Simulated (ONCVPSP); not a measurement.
# An ONCV potential for Cu, from input to tests

Task: generate the file, and judge it by its errors in other configurations, its logarithmic derivatives, its ghosts and its cutoff.

Method: ONCVPSP 4.0.1.1 (patched build), PBE, scalar-relativistic.

**1. The atom and the settings**

The settings as typed:

- element: copper (Cu, Z = 29)
- type: optimised norm-conserving Vanderbilt (ONCV)
- frozen core: [Ar]
- valence charge: 11
- reference configuration: 3d10 4s0.5 4p0.5
- partial waves: 4s: rc 2.45 bohr, ncon 5, nbas 10, qcut 3.2 1/bohr, 2 projectors, debl 3 Ha; 4p: rc 3.50 bohr, ncon 4, nbas 8, qcut 2.5 1/bohr, 3 projectors, debl 0.4 Ha; 3d: rc 1.20 bohr, ncon 4, nbas 9, qcut 14.5 1/bohr, 2 projectors, debl 2.5 Ha
- local potential: polynomial inside 1.20 bohr (lpopt 3, dvloc0 -1 Ha)
- core correction: Teter function, fcfact 2.75, rcfact 1.8

An earlier all-electron run gives the scale for the radii.

All-electron outer shells of the reference configuration (PBE, scalar-relativistic, ld1.x):

```json
{"shell": "3s", "level (eV)": "-115.85", "outermost node (bohr)": "0.29", "outermost maximum (bohr)": "0.61"}
{"shell": "3p", "level (eV)": "-73.30", "outermost node (bohr)": "0.26", "outermost maximum (bohr)": "0.62"}
{"shell": "3d", "level (eV)": "-6.18", "outermost node (bohr)": "–", "outermost maximum (bohr)": "0.60"}
{"shell": "4s", "level (eV)": "-5.42", "outermost node (bohr)": "0.89", "outermost maximum (bohr)": "2.24"}
{"shell": "4p", "level (eV)": "-1.27", "outermost node (bohr)": "0.97", "outermost maximum (bohr)": "3.47"}
```

**2. Generation**

Cu.dat

```
# ATOM AND REFERENCE CONFIGURATION
# atsym  z   nc   nv     iexc    psfile
  Cu 29.00    5    3        4      upf
#
#   n    l    f
    1    0    2.00
    2    0    2.00
    2    1    6.00
    3    0    2.00
    3    1    6.00
    3    2   10.00
    4    0    0.50
    4    1    0.50
#
# PSEUDOPOTENTIAL AND OPTIMIZATION
# lmax
    2
#
#   l,   rc,      ep,       ncon, nbas, qcut
    0    2.45    0.00    5   10    3.20
    1    3.50    0.00    4    8    2.50
    2    1.20    0.00    4    9   14.50
#
# LOCAL POTENTIAL
# lloc, lpopt,  rc(5),   dvloc0
    4    3    1.20   -1.00
#
# VANDERBILT-KLEINMAN-BYLANDER PROJECTORs
# l, nproj, debl
    0    2    3.00
    1    3    0.40
    2    2    2.50
#
# MODEL CORE CHARGE
# icmod, fcfact, rcfact
    3    2.75    1.80
#
# LOG DERIVATIVE ANALYSIS
# epsh1, epsh2, depsh
   -2.00    5.00    0.02
#
# OUTPUT GRID
# rlmax, drl
    6.00    0.01
#
# TEST CONFIGURATIONS
# ncnf
    4
# nvcnf
#   n    l    f
    3
    3    2   10.00
    4    0    1.00
    4    1    0.00
#
    3
    3    2   10.00
    4    0    0.00
    4    1    0.00
#
    3
    3    2    9.00
    4    0    0.00
    4    1    0.00
#
    3
    3    2   10.00
    4    0    0.00
    4    1    1.00
#
```

The run is started by

```bash
$ oncvpsp.x < Cu.dat > Cu.out
```

Output in Cu.out (without the consistency checks and plot data):

```text
ONCVPSP  (Optimized Norm-Conservinng Vanderbilt PSeudopotential)
scalar-relativistic version 4.0.1.1, modified

#   n    l    f        energy (Ha)
    1    0    2.00    -3.2531653E+02
    2    0    2.00    -3.9084380E+01
    2    1    6.00    -3.3737658E+01
    3    0    2.00    -4.2573495E+00
    3    1    6.00    -2.6936304E+00
    3    2   10.00    -2.2711119E-01
    4    0    0.50    -1.9908346E-01
    4    1    0.50    -4.6691018E-02

Reference configufation results
  iterations    34
  all-electron total energy (Ha)   -1.65477534D+03

Begin loop to  construct optimized pseudo wave functions
and semi-local pseudopoentials for all angular momenta

   Wellstate for l =  0  n =  7
     eigenvalue =   2.8009
     asymptotic potential =   3.3009
     half-point radius =  4.7305

Calculating optimized projector #   1

 for l=   0

    Fraction of norm inside rc  0.424189
    Optimizing pswf for qcut=   3.20 a_B^-1,  ecut=   5.12 Ha
    Residual kinetic energy error=  4.23D-04 Ha

    Energy error per electron        Cutoff
         Ha          eV             Ha
         0.01000     0.27211        2.57
         0.00100     0.02721        4.45
         0.00010     0.00272       16.39
         0.00001     0.00027       45.79

Calculating optimized projector #   2

 for l=   0

    Fraction of norm inside rc  0.142034
    Optimizing pswf for qcut=   3.20 a_B^-1,  ecut=   5.12 Ha
    Residual kinetic energy error=  4.50D-02 Ha

    Energy error per electron        Cutoff
         Ha          eV             Ha
         0.01000     0.27211        6.28
         0.00100     0.02721       33.02
         0.00010     0.00272       58.52
         0.00001     0.00027       65.16

   Wellstate for l =  1  n =  5
     eigenvalue =   0.3533
     asymptotic potential =   0.8533
     half-point radius =  6.7123

   Wellstate for l =  1  n =  6
     eigenvalue =   0.7533
     asymptotic potential =   1.2533
     half-point radius =  7.4324

Calculating optimized projector #   1

 for l=   1

    Fraction of norm inside rc  0.319446
    Optimizing pswf for qcut=   2.50 a_B^-1,  ecut=   3.13 Ha
    Residual kinetic energy error=  1.36D-06 Ha

    Energy error per electron        Cutoff
         Ha          eV             Ha
         0.01000     0.27211        0.68
         0.00100     0.02721        1.31
         0.00010     0.00272        1.90
         0.00001     0.00027        2.53

Calculating optimized projector #   2

 for l=   1

    Fraction of norm inside rc  0.312780
    Optimizing pswf for qcut=   2.50 a_B^-1,  ecut=   3.13 Ha
    Residual kinetic energy error=  3.45D-05 Ha

    Energy error per electron        Cutoff
         Ha          eV             Ha
         0.01000     0.27211        1.23
         0.00100     0.02721        1.66
         0.00010     0.00272        2.41
         0.00001     0.00027        6.92

Calculating optimized projector #   3

 for l=   1

    Fraction of norm inside rc  0.192027
    Optimizing pswf for qcut=   2.50 a_B^-1,  ecut=   3.13 Ha
    Residual kinetic energy error=  9.22D-05 Ha

    Energy error per electron        Cutoff
         Ha          eV             Ha
         0.01000     0.27211        1.46
         0.00100     0.02721        1.80
         0.00010     0.00272        3.04
         0.00001     0.00027        8.09

   Wellstate for l =  2  n =  5
     eigenvalue =   2.2729
     asymptotic potential =   2.7729
     half-point radius =  3.3085

Calculating optimized projector #   1

 for l=   2

    Fraction of norm inside rc  0.708021
    Optimizing pswf for qcut=  14.49 a_B^-1,  ecut= 104.91 Ha
    Residual kinetic energy error=  8.35D-06 Ha

    Energy error per electron        Cutoff
         Ha          eV             Ha
         0.01000     0.27211       63.42
         0.00100     0.02721       75.76
         0.00010     0.00272       86.24
         0.00001     0.00027       97.74

Calculating optimized projector #   2

 for l=   2

    Fraction of norm inside rc  0.062648
    Optimizing pswf for qcut=  14.49 a_B^-1,  ecut= 104.91 Ha
    Residual kinetic energy error=  3.77D-07 Ha

    Energy error per electron        Cutoff
         Ha          eV             Ha
         0.01000     0.27211       58.72
         0.00100     0.02721       73.55
         0.00010     0.00272       85.60
         0.00001     0.00027       94.17

Construct Vanderbilt / Kleinmman-Bylander projectors

B matrix Hermiticity error, ll=   0
   1   2    8.4040E-05

  Orthonormal projector coefficients  7.4946E+00  1.0804E+00

B matrix Hermiticity error, ll=   1
   1   2    7.1786E-06
   1   3   -1.2319E-05
   2   3    1.0674E-05

  Orthonormal projector coefficients  4.0140E+00  1.0665E+00  1.1973E-01

B matrix Hermiticity error, ll=   2
   1   2   -2.6312E-04

  Orthonormal projector coefficients -1.7920E+01 -4.6764E+00

Model core correction analysis
  based on d2Exc/dn_idn_j

d2excae - all-electron derivatives

   -2.484689D-02   -7.699835D-03   -2.757459D-03
   -7.698213D-03   -3.598206D-02   -2.465688D-02
   -2.755094D-03   -2.464377D-02   -3.385645D-02

d2excps - pseudofunction derivatives with no core correction

   -3.988122D-02   -8.431931D-03   -2.921425D-03
   -8.429551D-03   -3.718066D-02   -2.497957D-02
   -2.919016D-03   -2.496775D-02   -3.394323D-02

rms 2nd derivative error    5.042144E-03

rmatch, rhocmatch    0.8688   11.0161

Teter function model core charge with specified parameters

d2excps - pseudofunction derivatives with core correction

   -2.745575D-02   -6.782600D-03   -2.542268D-03
   -6.781756D-03   -3.344441D-02   -2.384341D-02
   -2.539890D-03   -2.383055D-02   -3.356772D-02

rms 2nd derivative error    1.350969E-03

Pseudoatom total energy  -49.702407

Diagnostic tests using Vanderbilt-Kleinman-Bylander pseudopotentials
  1 or more projectors used as specified by nproj input data

   l    rcore       rmatch      e in        delta e   norm test  slope test

   0   2.4601736   2.5348698  -0.1990835  -0.0000005   1.0000076   1.0000142
   0   2.4601736   2.5348698   2.8009165   0.0000390   0.9999283   0.9999283

   1   3.5014394   3.6077507  -0.0466910  -0.0000000   1.0000064   1.0000170
   1   3.5014394   3.6077507   0.3533090   0.0000000   1.0000449   1.0000449
   1   3.5014394   3.6077507   0.7533090   0.0000025   1.0000634   1.0000634

   2   1.2000741   1.2365110  -0.2271112  -0.0000039   1.0001303   1.0001374
   2   1.2000741   1.2365110   2.2728888   0.0000347   1.0003076   1.0003076

 Testing for bound ghosts
   n   l    E NL Schr. Eq   E Basis Diag.   E Cutoff

   1   0       -0.199084       -0.196275     73.69

   2   1       -0.046691       -0.042228     32.10

   3   2       -0.227115       -0.217760    307.70

 Testing for highly-localized positive-energy ghosts
       l    <radius>/rc     E Basis Diag.   E Cutoff

       0        0.805538        2.423914     73.69  WARNING - GHOST(+)

       1        0.905479        3.826910     32.10  WARNING - GHOST(+)

Test configuration 0

   n   l     f        eae           eps        diff
   1   0  2.0000 -325.31653246
   2   0  2.0000  -39.08438029
   2   1  6.0000  -33.73765802
   3   0  2.0000   -4.25734952
   3   1  6.0000   -2.69363044
   3   2 10.0000   -0.22711119   -0.22711509   -3.90D-06
   4   0  0.5000   -0.19908346   -0.19908401   -5.49D-07
   4   1  0.5000   -0.04669102   -0.04669103   -8.61D-09

    Total energies and differences
      AE_ref= -1.65477534D+03  AE_tst= -1.65477534D+03  dif=  0.00D+00
      PS_ref= -4.97024071D+01  PS_tst= -4.97024071D+01  dif= -1.03D-12
      PSP excitation error=  1.03D-12

Test configuration 1

   n   l     f        eae           eps        diff
   1   0  2.0000 -325.27451999
   2   0  2.0000  -39.04522397
   2   1  6.0000  -33.69828223
   3   0  2.0000   -4.21529237
   3   1  6.0000   -2.65123870
   3   2 10.0000   -0.18516466   -0.18518415   -1.95D-05
   4   0  1.0000   -0.16941097   -0.16888222    5.29D-04

    Total energies and differences
      AE_ref= -1.65477534D+03  AE_tst= -1.65484922D+03  dif= -7.39D-02
      PS_ref= -4.97024071D+01  PS_tst= -4.97761587D+01  dif= -7.38D-02
      PSP excitation error= -1.29D-04

Test configuration 2

   n   l     f        eae           eps        diff
   1   0  2.0000 -325.59186900
   2   0  2.0000  -39.35290449
   2   1  6.0000  -34.00678728
   3   0  2.0000   -4.53200588
   3   1  6.0000   -2.96913099
   3   2 10.0000   -0.50194273   -0.50307599   -1.13D-03

    Total energies and differences
      AE_ref= -1.65477534D+03  AE_tst= -1.65454971D+03  dif=  2.26D-01
      PS_ref= -4.97024071D+01  PS_tst= -4.94760173D+01  dif=  2.26D-01
      PSP excitation error= -7.57D-04

Test configuration 3

psatom: WARNING lschvkbb convergence error n,l,iter=   2   1   4
ea(ii),et,emin,emax -5.114341E-02 -5.625775E-02 -5.625775E-02 -5.625775E-02
run_config: WARNING for fully non-local PS atom, stg. 1
 WARNING no output for configuration 4

Test configuration 4

   n   l     f        eae           eps        diff
   1   0  2.0000 -325.35257577
   2   0  2.0000  -39.11764987
   2   1  6.0000  -33.77112875
   3   0  2.0000   -4.29346797
   3   1  6.0000   -2.73003682
   3   2 10.0000   -0.26287165   -0.26279105    8.06D-05
   4   1  1.0000   -0.06302347   -0.06314138   -1.18D-04

    Total energies and differences
      AE_ref= -1.65477534D+03  AE_tst= -1.65469714D+03  dif=  7.82D-02
      PS_ref= -4.97024071D+01  PS_tst= -4.96241084D+01  dif=  7.83D-02
      PSP excitation error= -9.69D-05
```

Wall time 6.9 s (1 thread of Neoverse-N1, shared host).

Partial waves on a coarse radial grid (AE all-electron, PS pseudo):

```tsv
r (bohr)	4s AE	4s PS	3d AE	3d PS
0.175	0.1527	0.0240	0.3098	0.1083
0.350	-0.1215	0.0548	0.7671	0.5745
0.525	-0.2601	0.0947	0.9586	1.0069
0.700	-0.1806	0.1450	0.9567	1.0532
0.875	-0.0127	0.2080	0.8738	0.9031
1.050	0.1626	0.2818	0.7702	0.7716
1.225	0.3133	0.3587	0.6697	0.6696
1.400	0.4309	0.4336	0.5798	0.5797
1.575	0.5167	0.5041	0.5018	0.5018
1.750	0.5749	0.5647	0.4350	0.4350
1.925	0.6104	0.6067	0.3780	0.3779
2.100	0.6278	0.6272	0.3291	0.3291
2.275	0.6311	0.6311	0.2872	0.2872
2.450	0.6237	0.6237	0.2512	0.2512
2.625	0.6082	0.6082	0.2201	0.2200
2.800	0.5870	0.5870	0.1931	0.1931
2.975	0.5617	0.5617	0.1697	0.1697
3.150	0.5337	0.5337	0.1493	0.1493
3.325	0.5042	0.5042	0.1315	0.1315
3.500	0.4739	0.4739	0.1159	0.1159
3.675	0.4436	0.4436	0.1023	0.1023
3.850	0.4138	0.4138	0.0903	0.0903
4.025	0.3847	0.3847	0.0798	0.0798
4.200	0.3567	0.3567	0.0706	0.0706
4.375	0.3300	0.3300	0.0625	0.0625
4.550	0.3045	0.3045	0.0553	0.0553
```

Densities times 4π (e/bohr³); a dash where the program caps the true core:

```tsv
r (bohr)	pseudo valence	true core	model core
0.175	3.836	–	29.12
0.525	36.81	45.15	21.13
0.875	10.69	10.67	10.89
1.225	3.041	1.565	3.789
1.575	1.079	0.2179	0.7931
1.925	0.4487	0.03111	0.07342
2.275	0.2115	0.004619	0.0004127
2.625	0.1097	0.0007103	0.0006341
2.975	0.06133	0.0001124	5.661e-05
3.325	0.0363	1.822e-05	2.375e-05
3.675	0.02252	2.974e-06	1.003e-05
4.025	0.01453	5e-07	1.118e-06
4.375	0.0097	1e-07	2.13e-06
```

**3. The configuration tests of the same run**

1 test gave no usable energy difference (3d9 4s0 4p0).

Excitation and ionisation energies from 3d10 4s0.5 4p0.5, with the error of the potential.

| valence configuration | charge | ΔE all-electron (eV) | error AE − PS (meV) |
| --- | --- | --- | --- |
| 3d10 4s1 4p0 | 0 | -2.010 | -3.5 |
| 3d10 4s0 4p0 | +1 | 6.140 | -21 |
| 3d10 4s0 4p1 | 0 | 2.128 | -2.6 |

**4. Scattering by logarithmic derivatives**

Taken from the files of the generation run. The phase is arctan(r·R′/R) of the radial function R, unwrapped, with energies in Ha. A pole is an energy at which the radial function vanishes at the test radius. The pseudo phase is shifted by a multiple of π to meet the all-electron one at the reference energy. Levels narrower than the energy grid can be missing from the poles. The last column is the largest difference on the grid between −0.5 and +0.5 Ha.

| channel | radius (bohr) | reference (Ha) | poles AE | poles PS | window around the reference with phases within 0.05 rad (Ha) | largest difference near zero (rad) |
| --- | --- | --- | --- | --- | --- | --- |
| s | 2.49 | -0.20 | 0.71 | 0.71, 2.44 | below 2.1 | 0.001 |
| p | 3.54 | -0.05 | 0.35, 2.21 | 0.35, 2.21, 3.91 | below 3.1 | 0.000 |
| d | 1.21 | -0.23 | 0.87 | 0.87 | the whole range | 0.000 |

Phases (rad) along the scan:

```tsv
E (Ha)	s AE	s PS	d AE	d PS
-1.98	1.276	1.275	0.777	0.777
-1.62	1.219	1.218	0.571	0.571
-1.26	1.120	1.118	0.225	0.225
-0.90	0.899	0.897	-0.294	-0.294
-0.54	0.189	0.187	-0.803	-0.803
-0.18	-0.958	-0.958	-1.140	-1.140
0.18	-1.358	-1.359	-1.345	-1.345
0.54	-1.519	-1.520	-1.479	-1.479
0.90	-1.620	-1.623	-1.577	-1.577
1.26	-1.713	-1.718	-1.656	-1.656
1.62	-1.839	-1.850	-1.726	-1.726
1.98	-2.108	-2.142	-1.794	-1.794
2.34	-3.064	-3.254	-1.864	-1.864
2.70	-4.126	-7.266	-1.943	-1.943
3.06	-4.417	-7.557	-2.038	-2.038
3.42	-4.533	-7.671	-2.161	-2.160
3.78	-4.597	-7.735	-2.326	-2.325
4.14	-4.641	-7.778	-2.558	-2.556
4.50	-4.674	-7.811	-2.874	-2.870
4.86	-4.701	-7.838	-3.247	-3.241
```

**5. Convergence and ghost test**

Read off the output, the cutoffs (Ha) at which the residual kinetic energy of the hardest occupied pseudo-wave falls to 1 and 0.1 mHa per electron: 76 Ha and 86 Ha.

The program's own ghost test: no bound ghost flagged; GHOST(+) flagged for s at 66.0 eV, p at 104.1 eV.

Cutoff (Ha) at which the first wave of each channel reaches a given error (Ha per electron):

```tsv
error	s	p	d
1.0e-02	2.6	0.7	63.4
3.2e-03	3.6	1.0	70.0
1.0e-03	4.4	1.3	75.8
3.2e-04	5.8	1.6	81.0
1.0e-04	16.4	1.9	86.2
3.2e-05	40.1	2.2	90.7
1.0e-05	45.8	2.5	97.7
```

**6. Outcome**

| quantity | value |
| --- | --- |
| cutoffs for 1 and 0.1 mHa per electron, occupied waves | 76 Ha and 86 Ha |
| bound ghosts | none found |
| GHOST(+) flags | s at 66 eV, p at 104 eV |
| largest test error (AE − PS) | -21 meV, for 3d10 4s0 4p0 (1 test unsolved) |
| largest phase difference near zero energy, channels read | 0.001 rad |
| rms error of d²Exc/dn², without and with the model core | 5.04 and 1.35 mHa |

What this shows: The worst unpolarised test, 3d10 4s0 4p0, is off by 21 meV on 6.1 eV; by total energies transferability rates as good where solved. Of the tests 1 gave no usable energy difference, which is a warning in itself. The potential is very hard: the looser tolerance needs 76 Ha. At the looser tolerance the 3d wave is the slowest; 4s needs 4 Ha. No bound ghost shows below the valence levels. Near zero energy the phases of the channels with partial waves agree within 0.001 rad. The program also flags highly localised states, GHOST(+) (s, p).
